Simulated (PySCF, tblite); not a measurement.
# CH₄OSn: diradical character, part 2 of 3

tblite 0.8.0 and PySCF 2.14.0. Atoms count from 0.

## (9) Diradical character: wB97X/def2-SVP, geometry of multiplicity 3

The job: settings as JSON, then the geometry in Å.

```
{"job": {"kind": "bs", "xc": "wB97X", "basis": "def2-SVP", "rks": true, "grid": 1}, "charge": 0, "high_spin_multiplicity": 3}
Sn     1.688836     0.902580    -0.632256
O      0.254141     0.404382     0.699927
C     -0.976116    -0.155830     0.363402
H      3.053870    -0.186139    -0.465686
H     -0.914370    -0.917746    -0.436969
H     -1.713834     0.607576     0.051103
H     -1.385862    -0.645016     1.265924
```

Method: wB97X/def2-SVP high-spin, broken-symmetry and restricted single points, gas phase.

Output:

```text
high-spin state, multiplicity 3
final grid: 28280 points
cycle   1  E = -329.8548465802  dE = -2.086e-02  |g| = 5.276e-02  |ddm| = 3.085e-01
cycle   2  E = -329.8567182430  dE = -1.872e-03  |g| = 3.845e-02  |ddm| = 8.944e-02
cycle   3  E = -329.8575897559  dE = -8.715e-04  |g| = 1.997e-02  |ddm| = 4.327e-02
cycle   4  E = -329.8580280738  dE = -4.383e-04  |g| = 7.555e-03  |ddm| = 3.389e-02
cycle   5  E = -329.8582440817  dE = -2.160e-04  |g| = 5.002e-03  |ddm| = 3.079e-02
cycle   6  E = -329.8583504353  dE = -1.064e-04  |g| = 1.807e-03  |ddm| = 2.927e-02
cycle   7  E = -329.8583694421  dE = -1.901e-05  |g| = 8.682e-04  |ddm| = 1.181e-02
cycle   8  E = -329.8583741144  dE = -4.672e-06  |g| = 3.359e-04  |ddm| = 6.230e-03
cycle   9  E = -329.8583748475  dE = -7.331e-07  |g| = 1.012e-04  |ddm| = 2.645e-03
cycle  10  E = -329.8583749094  dE = -6.187e-08  |g| = 3.962e-05  |ddm| = 7.337e-04
cycle  11  E = -329.8583749166  dE = -7.233e-09  |g| = 2.296e-05  |ddm| = 1.932e-04
converged SCF energy = -329.8583749166

broken-symmetry state, M_S = 0, start: spins of the second site flipped
final grid: 28280 points
cycle   1  E = -329.8831217769  dE = -3.347e-02  |g| = 6.687e-02  |ddm| = 3.387e-01
cycle   2  E = -329.8976452187  dE = -1.452e-02  |g| = 5.644e-02  |ddm| = 2.187e-01
cycle   3  E = -329.9032011692  dE = -5.556e-03  |g| = 3.751e-02  |ddm| = 1.005e-01
cycle   4  E = -329.9145870319  dE = -1.139e-02  |g| = 1.982e-02  |ddm| = 3.148e-01
cycle   5  E = -329.9166767826  dE = -2.090e-03  |g| = 1.244e-02  |ddm| = 1.014e-01
cycle   6  E = -329.9188164166  dE = -2.140e-03  |g| = 5.796e-03  |ddm| = 1.925e-01
cycle   7  E = -329.9190825424  dE = -2.661e-04  |g| = 3.372e-03  |ddm| = 6.146e-02
cycle   8  E = -329.9191508553  dE = -6.831e-05  |g| = 1.117e-03  |ddm| = 3.445e-02
cycle   9  E = -329.9191591849  dE = -8.330e-06  |g| = 5.309e-04  |ddm| = 1.064e-02
cycle  10  E = -329.9191606016  dE = -1.417e-06  |g| = 2.285e-04  |ddm| = 5.327e-03
cycle  11  E = -329.9191607351  dE = -1.335e-07  |g| = 8.314e-05  |ddm| = 8.817e-04
cycle  12  E = -329.9191607576  dE = -2.254e-08  |g| = 2.858e-05  |ddm| = 4.139e-04
cycle  13  E = -329.9191607609  dE = -3.262e-09  |g| = 1.609e-05  |ddm| = 1.497e-04
converged SCF energy = -329.9191607609

<S^2> high spin = 2.0113, broken symmetry = 0.0000
E(HS) - E(BS) = 13340.95 cm-1
J_noodleman = -13340.95 cm-1
J_unprojected = -6670.48 cm-1
J_yamaguchi = -6633.14 cm-1

restricted closed-shell singlet
final grid: 28280 points
cycle   1  E = -329.9110772084  dE = -1.093e-03  |g| = 2.070e-01  |ddm| = 3.512e-01
cycle   2  E = -329.9064961540  dE =  4.581e-03  |g| = 2.618e-01  |ddm| = 3.212e-01
cycle   3  E = -329.9191304339  dE = -1.263e-02  |g| = 6.258e-03  |ddm| = 1.770e-01
cycle   4  E = -329.9191520929  dE = -2.166e-05  |g| = 2.814e-03  |ddm| = 1.348e-02
cycle   5  E = -329.9191595125  dE = -7.420e-06  |g| = 9.272e-04  |ddm| = 9.196e-03
cycle   6  E = -329.9191605565  dE = -1.044e-06  |g| = 3.464e-04  |ddm| = 3.314e-03
cycle   7  E = -329.9191607296  dE = -1.731e-07  |g| = 1.091e-04  |ddm| = 1.330e-03
cycle   8  E = -329.9191607575  dE = -2.784e-08  |g| = 3.566e-05  |ddm| = 5.704e-04
cycle   9  E = -329.9191607611  dE = -3.633e-09  |g| = 1.256e-05  |ddm| = 2.196e-04
converged SCF energy = -329.9191607611
```

Run time: 7.9 s. Hardware: 1 thread of Arm Neoverse N1, shared host; peak memory 0.32 GiB.

The broken-symmetry state collapsed to a closed shell, so its J has no meaning.

In short:

```tsv
quantity	value
closed shell less high spin	-38.1 kcal/mol
```

## (10) Diradical character: CASSCF and SC-NEVPT2/def2-SVP (2,2), geometry of multiplicity 3

The job, as its differences from that of step 9:

```diff
@@ -1,2 +1,2 @@
-{"job": {"kind": "bs", "xc": "wB97X", "basis": "def2-SVP", "rks": true, "grid": 1}, "charge": 0, "high_spin_multiplicity": 3}
+{"job": {"kind": "cas", "basis": "def2-SVP", "active": "natural", "max": 8, "fc": false}, "charge": 0, "high_spin_multiplicity": 3}
 Sn     1.688836     0.902580    -0.632256
```

With the program's defaults for keys left out, this is: CASSCF and SC-NEVPT2/def2-SVP spin states, gas phase.

Output:

```text
start orbitals: natural orbitals of the high-spin HF determinant (converged)
active space: 2 electrons in 2 orbitals, 19 closed; orbitals optimised for multiplicities 3 1
macro   0  E = -328.2632387001  dE =  0.000e+00  |g| = 1.060e-01
macro   1  E = -328.2651041888  dE = -1.865e-03  |g| = 3.621e-02
macro   2  E = -328.2654659221  dE = -3.617e-04  |g| = 2.642e-02
macro   3  E = -328.2655490924  dE = -8.317e-05  |g| = 9.301e-03
macro   4  E = -328.2655676856  dE = -1.859e-05  |g| = 2.953e-03
macro   5  E = -328.2655694958  dE = -1.810e-06  |g| = 7.742e-04
macro   6  E = -328.2655696296  dE = -1.339e-07  |g| = 2.746e-04
macro   7  E = -328.2655696531  dE = -2.347e-08  |g| = 9.607e-05
CASSCF converged, mean energy = -328.2655696531
2S+1 = 3  root 0  E(CAS) = -328.24182302  E(NEVPT2) = -328.67937785  occupations 1.000 1.000
2S+1 = 1  root 0  E(CAS) = -328.28931628  E(NEVPT2) = -328.72962069  occupations 1.927 0.073
2S+1 = 1  root 1  E(CAS) = -328.14589035  E(NEVPT2) = -328.63024542  occupations 1.006 0.994
2S+1 = 1  root 2  E(CAS) = -328.03292679  E(NEVPT2) = -328.51106104  occupations 1.927 0.073
D(spin-spin) = -0.1252 cm-1, E/D = 0.165
```

It took 2.5 s on 1 thread of Arm Neoverse N1, shared host; peak memory 0.33 GiB.

Key values:

```tsv
quantity	value
low less high spin (NEVPT2)	-31.5 kcal/mol
diradical index y0	0.07
```

## (11) Diradical character (CH₄OSn (quartet)): BP86/def2-SVP, geometry of multiplicity 3

The job, as its differences from that of step 10:

```diff
@@ -1,2 +1,2 @@
-{"job": {"kind": "cas", "basis": "def2-SVP", "active": "natural", "max": 8, "fc": false}, "charge": 0, "high_spin_multiplicity": 3}
+{"job": {"kind": "bs", "xc": "BP86", "basis": "def2-SVP", "rks": true, "grid": 1}, "charge": 0, "high_spin_multiplicity": 4}
 Sn     1.688836     0.902580    -0.632256
```

Level: BP86/def2-SVP high-spin, broken-symmetry and restricted single points, gas phase.

Output:

```text
RuntimeError: Electron number 40 and spin 3 are not consistent
Note mol.spin = 2S = Nalpha - Nbeta, not 2S+1
```

Hardware: 1 thread of Arm Neoverse N1, shared host.

Why it failed: Charge and multiplicity don't fit the number of electrons: an even count needs an odd multiplicity, and the reverse. Cure: mend the charge or the multiplicity.

## (12) Diradical character: CASSCF and SC-NEVPT2/def2-SVP (2,2), geometry of multiplicity 1

The job: settings as JSON, then the geometry in Å.

```
{"job": {"kind": "cas", "basis": "def2-SVP", "active": "magnetic"}, "charge": 0, "high_spin_multiplicity": 3}
Sn     1.735432    -0.144547    -0.964070
O      0.365424     0.247841     0.444278
C     -0.976319    -0.109302     0.348405
H      3.005598     0.639445     0.012391
H     -1.235657    -0.645220    -0.588769
H     -1.622515     0.786775     0.402352
H     -1.265298    -0.765186     1.190857
```

Level: CASSCF and SC-NEVPT2/def2-SVP spin states, gas phase.

Output:

```text
start orbitals: natural orbitals of the high-spin HF determinant (converged)
active space: 2 electrons in 2 orbitals, 19 closed; orbitals optimised for multiplicities 3 1
macro   0  E = -328.2645620447  dE =  0.000e+00  |g| = 1.010e-01
macro   1  E = -328.2664983345  dE = -1.936e-03  |g| = 2.939e-02
macro   2  E = -328.2668960900  dE = -3.978e-04  |g| = 1.591e-02
macro   3  E = -328.2669666285  dE = -7.054e-05  |g| = 1.130e-02
macro   4  E = -328.2669885498  dE = -2.192e-05  |g| = 3.986e-03
macro   5  E = -328.2669907605  dE = -2.211e-06  |g| = 1.064e-03
macro   6  E = -328.2669910330  dE = -2.725e-07  |g| = 3.726e-04
macro   7  E = -328.2669910794  dE = -4.640e-08  |g| = 1.274e-04
CASSCF converged, mean energy = -328.2669910794
2S+1 = 3  root 0  E(CAS) = -328.23128882  E(NEVPT2) = -328.64677078  occupations 1.000 1.000
2S+1 = 1  root 0  E(CAS) = -328.30269334  E(NEVPT2) = -328.72299424  occupations 1.950 0.050
2S+1 = 1  root 1  E(CAS) = -328.13706622  E(NEVPT2) = -328.59727913  occupations 1.000 1.000
2S+1 = 1  root 2  E(CAS) = -328.00189720  E(NEVPT2) = -328.45443812  occupations 1.950 0.050
D(spin-spin) = -0.1313 cm-1, E/D = 0.175
```

It took 2.4 s on 1 thread of Arm Neoverse N1, shared host; peak memory 0.33 GiB.

In short:

```tsv
quantity	value
low less high spin (NEVPT2)	-47.8 kcal/mol
diradical index y0	0.05
```

## (13) Diradical character: CASSCF and SC-NEVPT2/def2-SVP (4,4), geometry of multiplicity 1

The job, as its differences from that of step 12:

```diff
@@ -1,2 +1,2 @@
-{"job": {"kind": "cas", "basis": "def2-SVP", "active": "magnetic"}, "charge": 0, "high_spin_multiplicity": 3}
+{"job": {"kind": "cas", "basis": "def2-SVP", "active": "natural", "max": 4, "thr": 0.006, "orbitals": "high"}, "charge": 0, "high_spin_multiplicity": 3}
 Sn     1.735432    -0.144547    -0.964070
```

Level: CASSCF and SC-NEVPT2/def2-SVP spin states, gas phase.

Output:

```text
start orbitals: natural orbitals of the high-spin HF determinant (converged)
active space: 4 electrons in 4 orbitals, 18 closed; orbitals optimised for multiplicities 3
macro   0  E = -328.2485943848  dE =  0.000e+00  |g| = 4.745e-02
macro   1  E = -328.2522188478  dE = -3.624e-03  |g| = 2.514e-02
macro   2  E = -328.2530550447  dE = -8.362e-04  |g| = 1.959e-02
macro   3  E = -328.2532272713  dE = -1.722e-04  |g| = 7.417e-03
macro   4  E = -328.2532518581  dE = -2.459e-05  |g| = 3.574e-03
macro   5  E = -328.2532542333  dE = -2.375e-06  |g| = 2.488e-03
macro   6  E = -328.2532548568  dE = -6.235e-07  |g| = 5.186e-04
macro   7  E = -328.2532549799  dE = -1.231e-07  |g| = 2.985e-04
macro   8  E = -328.2532550062  dE = -2.629e-08  |g| = 1.110e-04
CASSCF converged, mean energy = -328.2532550062
2S+1 = 3  root 0  E(CAS) = -328.25325501  E(NEVPT2) = -328.65128287  occupations 1.962 1.003 1.000 0.035
2S+1 = 3  root 1  E(CAS) = -328.07925225  E(NEVPT2) = -328.50015291  occupations 1.850 1.046 1.000 0.105
2S+1 = 1  root 0  E(CAS) = -328.31510848  E(NEVPT2) = -328.72196606  occupations 1.973 1.947 0.046 0.033
2S+1 = 1  root 1  E(CAS) = -328.19512198  E(NEVPT2) = -328.60923656  occupations 1.958 1.000 1.000 0.042
2S+1 = 1  root 2  E(CAS) = -328.04888780  E(NEVPT2) = -328.46647947  occupations 1.975 1.882 0.137 0.006
D(spin-spin) = -0.1059 cm-1, E/D = 0.328
```

Wall time 1.3 s (1 thread of Arm Neoverse N1, shared host); peak memory 0.33 GiB.

J and the spin gap of this run are not to be taken as properties: the orbitals were optimised for multiplicity 3 alone, so the other state lies too high.

## (14) Diradical character: HF/def2-SVP, geometry of multiplicity 1

The job: settings as JSON, then the geometry in Å.

```
{"job": {"kind": "bs", "xc": "HF", "basis": "def2-SVP", "rks": true, "grid": 1}, "charge": 0, "high_spin_multiplicity": 3}
Sn     1.735432    -0.144547    -0.964070
O      0.365424     0.247841     0.444278
C     -0.976319    -0.109302     0.348405
H      3.005598     0.639445     0.012391
H     -1.235657    -0.645220    -0.588769
H     -1.622515     0.786775     0.402352
H     -1.265298    -0.765186     1.190857
```

Level: HF/def2-SVP high-spin, broken-symmetry and restricted single points, gas phase.

Output:

```text
high-spin state, multiplicity 3
final grid: 57952 points
cycle   1  E = -326.7194531486  dE = -2.176e+01  |g| = 1.442e+00  |ddm| = 4.592e+00
cycle   2  E = -326.8478193162  dE = -1.284e-01  |g| = 1.312e+00  |ddm| = 8.188e+00
cycle   3  E = -328.1762973948  dE = -1.328e+00  |g| = 1.723e-01  |ddm| = 7.570e+00
cycle   4  E = -328.2245267689  dE = -4.823e-02  |g| = 8.200e-02  |ddm| = 3.555e-01
cycle   5  E = -328.2334068119  dE = -8.880e-03  |g| = 3.512e-02  |ddm| = 1.434e-01
cycle   6  E = -328.2359979000  dE = -2.591e-03  |g| = 2.075e-02  |ddm| = 9.301e-02
cycle   7  E = -328.2365683316  dE = -5.704e-04  |g| = 9.130e-03  |ddm| = 3.857e-02
cycle   8  E = -328.2368346649  dE = -2.663e-04  |g| = 6.632e-03  |ddm| = 2.823e-02
cycle   9  E = -328.2370147154  dE = -1.801e-04  |g| = 4.413e-03  |ddm| = 2.682e-02
cycle  10  E = -328.2371509479  dE = -1.362e-04  |g| = 2.208e-03  |ddm| = 3.286e-02
cycle  11  E = -328.2371901321  dE = -3.918e-05  |g| = 7.024e-04  |ddm| = 2.239e-02
cycle  12  E = -328.2371930415  dE = -2.909e-06  |g| = 2.265e-04  |ddm| = 6.459e-03
cycle  13  E = -328.2371931705  dE = -1.290e-07  |g| = 9.841e-05  |ddm| = 9.679e-04
cycle  14  E = -328.2371931985  dE = -2.795e-08  |g| = 5.160e-05  |ddm| = 3.721e-04
cycle  15  E = -328.2371932085  dE = -1.006e-08  |g| = 2.751e-05  |ddm| = 2.208e-04
cycle  16  E = -328.2371932121  dE = -3.526e-09  |g| = 1.335e-05  |ddm| = 1.592e-04
converged SCF energy = -328.2371932121

broken-symmetry state, M_S = 0, start: spins of the second site flipped
final grid: 28280 points
cycle   1  E = -328.2635687220  dE = -4.899e-02  |g| = 6.354e-02  |ddm| = 3.424e-01
cycle   2  E = -328.2792325929  dE = -1.566e-02  |g| = 4.012e-02  |ddm| = 1.825e-01
cycle   3  E = -328.2900761410  dE = -1.084e-02  |g| = 2.187e-02  |ddm| = 2.313e-01
cycle   4  E = -328.2937263669  dE = -3.650e-03  |g| = 1.281e-02  |ddm| = 1.600e-01
cycle   5  E = -328.2950496218  dE = -1.323e-03  |g| = 8.224e-03  |ddm| = 1.090e-01
cycle   6  E = -328.2956508115  dE = -6.012e-04  |g| = 5.014e-03  |ddm| = 7.853e-02
cycle   7  E = -328.2960342952  dE = -3.835e-04  |g| = 2.821e-03  |ddm| = 8.215e-02
cycle   8  E = -328.2962389708  dE = -2.047e-04  |g| = 1.250e-03  |ddm| = 8.515e-02
cycle   9  E = -328.2962783033  dE = -3.933e-05  |g| = 7.202e-04  |ddm| = 3.480e-02
cycle  10  E = -328.2962929144  dE = -1.461e-05  |g| = 3.836e-04  |ddm| = 2.566e-02
cycle  11  E = -328.2962962883  dE = -3.374e-06  |g| = 8.687e-05  |ddm| = 1.767e-02
cycle  12  E = -328.2962962533  dE =  3.501e-08  |g| = 4.569e-05  |ddm| = 1.467e-03
cycle  13  E = -328.2962963229  dE = -6.960e-08  |g| = 1.984e-05  |ddm| = 1.921e-03
cycle  14  E = -328.2962963322  dE = -9.267e-09  |g| = 1.019e-05  |ddm| = 7.938e-04
converged SCF energy = -328.2962963322

<S^2> high spin = 2.0201, broken symmetry = 0.0000
E(HS) - E(BS) = 12971.64 cm-1
J_noodleman = -12971.64 cm-1
J_unprojected = -6485.82 cm-1
J_yamaguchi = -6421.38 cm-1

restricted closed-shell singlet
final grid: 28280 points
cycle   1  E = -328.2956827807  dE = -4.878e-03  |g| = 2.741e-02  |ddm| = 2.092e-01
cycle   2  E = -328.2961492170  dE = -4.664e-04  |g| = 1.246e-02  |ddm| = 5.548e-02
cycle   3  E = -328.2962481063  dE = -9.889e-05  |g| = 8.305e-03  |ddm| = 2.110e-02
cycle   4  E = -328.2962906119  dE = -4.251e-05  |g| = 1.991e-03  |ddm| = 1.692e-02
cycle   5  E = -328.2962957950  dE = -5.183e-06  |g| = 6.494e-04  |ddm| = 6.158e-03
cycle   6  E = -328.2962963080  dE = -5.130e-07  |g| = 1.431e-04  |ddm| = 2.422e-03
cycle   7  E = -328.2962963319  dE = -2.389e-08  |g| = 3.042e-05  |ddm| = 6.097e-04
cycle   8  E = -328.2962963329  dE = -1.006e-09  |g| = 6.171e-06  |ddm| = 1.314e-04
converged SCF energy = -328.2962963329
```

Wall time 1.5 s (1 thread of Arm Neoverse N1, shared host); peak memory 0.33 GiB.

The broken-symmetry state collapsed to a closed shell, so its J has no meaning.

Key values:

```tsv
quantity	value
closed shell less high spin	-37.1 kcal/mol
```

## (15) Diradical character: BP86/def2-SVP, geometry of multiplicity 1

The job, as its differences from that of step 14:

```diff
@@ -1,2 +1,2 @@
-{"job": {"kind": "bs", "xc": "HF", "basis": "def2-SVP", "rks": true, "grid": 1}, "charge": 0, "high_spin_multiplicity": 3}
+{"job": {"kind": "bs", "xc": "BP86", "basis": "def2-SVP", "rks": true, "grid": 1}, "charge": 0, "high_spin_multiplicity": 3}
 Sn     1.735432    -0.144547    -0.964070
```

Method: BP86/def2-SVP high-spin, broken-symmetry and restricted single points, gas phase.

Output:

```text
high-spin state, multiplicity 3
final grid: 28280 points
cycle   1  E = -329.8813831831  dE =  4.667e-02  |g| = 4.000e-01  |ddm| = 9.831e-01
cycle   2  E = -329.5100728034  dE =  3.713e-01  |g| = 1.015e+00  |ddm| = 1.263e+00
cycle   3  E = -329.9473638441  dE = -4.373e-01  |g| = 1.949e-01  |ddm| = 6.882e-01
cycle   4  E = -329.9711570031  dE = -2.379e-02  |g| = 5.022e-02  |ddm| = 3.843e-01
cycle   5  E = -329.9728950383  dE = -1.738e-03  |g| = 1.435e-02  |ddm| = 8.721e-02
cycle   6  E = -329.9730001680  dE = -1.051e-04  |g| = 3.914e-03  |ddm| = 1.943e-02
cycle   7  E = -329.9730066385  dE = -6.470e-06  |g| = 2.200e-03  |ddm| = 8.736e-03
cycle   8  E = -329.9730102044  dE = -3.566e-06  |g| = 5.558e-04  |ddm| = 3.613e-03
cycle   9  E = -329.9730104501  dE = -2.457e-07  |g| = 9.222e-05  |ddm| = 8.665e-04
cycle  10  E = -329.9730104546  dE = -4.483e-09  |g| = 2.167e-05  |ddm| = 1.421e-04
converged SCF energy = -329.9730104546

broken-symmetry state, M_S = 0, start: spins of the second site flipped
final grid: 28280 points
cycle   1  E = -330.0419725334  dE = -7.947e-02  |g| = 9.560e-02  |ddm| = 1.017e+00
cycle   2  E = -330.0049426762  dE =  3.703e-02  |g| = 3.054e-01  |ddm| = 3.992e-01
cycle   3  E = -330.0488108015  dE = -4.387e-02  |g| = 4.429e-02  |ddm| = 2.910e-01
cycle   4  E = -330.0500967871  dE = -1.286e-03  |g| = 1.545e-02  |ddm| = 8.807e-02
cycle   5  E = -330.0503462979  dE = -2.495e-04  |g| = 3.848e-03  |ddm| = 3.803e-02
cycle   6  E = -330.0503845820  dE = -3.828e-05  |g| = 1.280e-03  |ddm| = 2.048e-02
cycle   7  E = -330.0503877568  dE = -3.175e-06  |g| = 7.636e-04  |ddm| = 7.046e-03
cycle   8  E = -330.0503881652  dE = -4.085e-07  |g| = 1.986e-04  |ddm| = 1.524e-03
cycle   9  E = -330.0503881869  dE = -2.170e-08  |g| = 2.796e-05  |ddm| = 2.638e-04
cycle  10  E = -330.0503881875  dE = -5.408e-10  |g| = 7.285e-06  |ddm| = 6.079e-05
converged SCF energy = -330.0503881875

<S^2> high spin = 2.0024, broken symmetry = 0.0000
E(HS) - E(BS) = 16982.45 cm-1
J_noodleman = -16982.45 cm-1
J_unprojected = -8491.22 cm-1
J_yamaguchi = -8481.20 cm-1

restricted closed-shell singlet
final grid: 28280 points
cycle   1  E = -329.9537809561  dE =  8.710e-02  |g| = 6.326e-01  |ddm| = 7.406e-01
cycle   2  E = -329.5685072629  dE =  3.853e-01  |g| = 1.481e+00  |ddm| = 1.702e+00
cycle   3  E = -330.0387248367  dE = -4.702e-01  |g| = 1.859e-01  |ddm| = 1.071e+00
cycle   4  E = -330.0490167260  dE = -1.029e-02  |g| = 6.559e-02  |ddm| = 3.442e-01
cycle   5  E = -330.0502801638  dE = -1.263e-03  |g| = 2.007e-02  |ddm| = 7.821e-02
cycle   6  E = -330.0503812017  dE = -1.010e-04  |g| = 5.099e-03  |ddm| = 2.118e-02
cycle   7  E = -330.0503880578  dE = -6.856e-06  |g| = 4.918e-04  |ddm| = 5.917e-03
cycle   8  E = -330.0503881549  dE = -9.711e-08  |g| = 2.522e-04  |ddm| = 1.429e-03
cycle   9  E = -330.0503881872  dE = -3.231e-08  |g| = 3.042e-05  |ddm| = 4.415e-04
cycle  10  E = -330.0503881875  dE = -2.602e-10  |g| = 4.960e-06  |ddm| = 4.530e-05
converged SCF energy = -330.0503881875
```

Wall time 10 s (1 thread of Arm Neoverse N1, shared host); peak memory 0.33 GiB.

The broken-symmetry state collapsed to a closed shell, so its J has no meaning.

From this job:

```tsv
quantity	value
closed shell less high spin	-48.6 kcal/mol
```

[end of part 2 of 3]
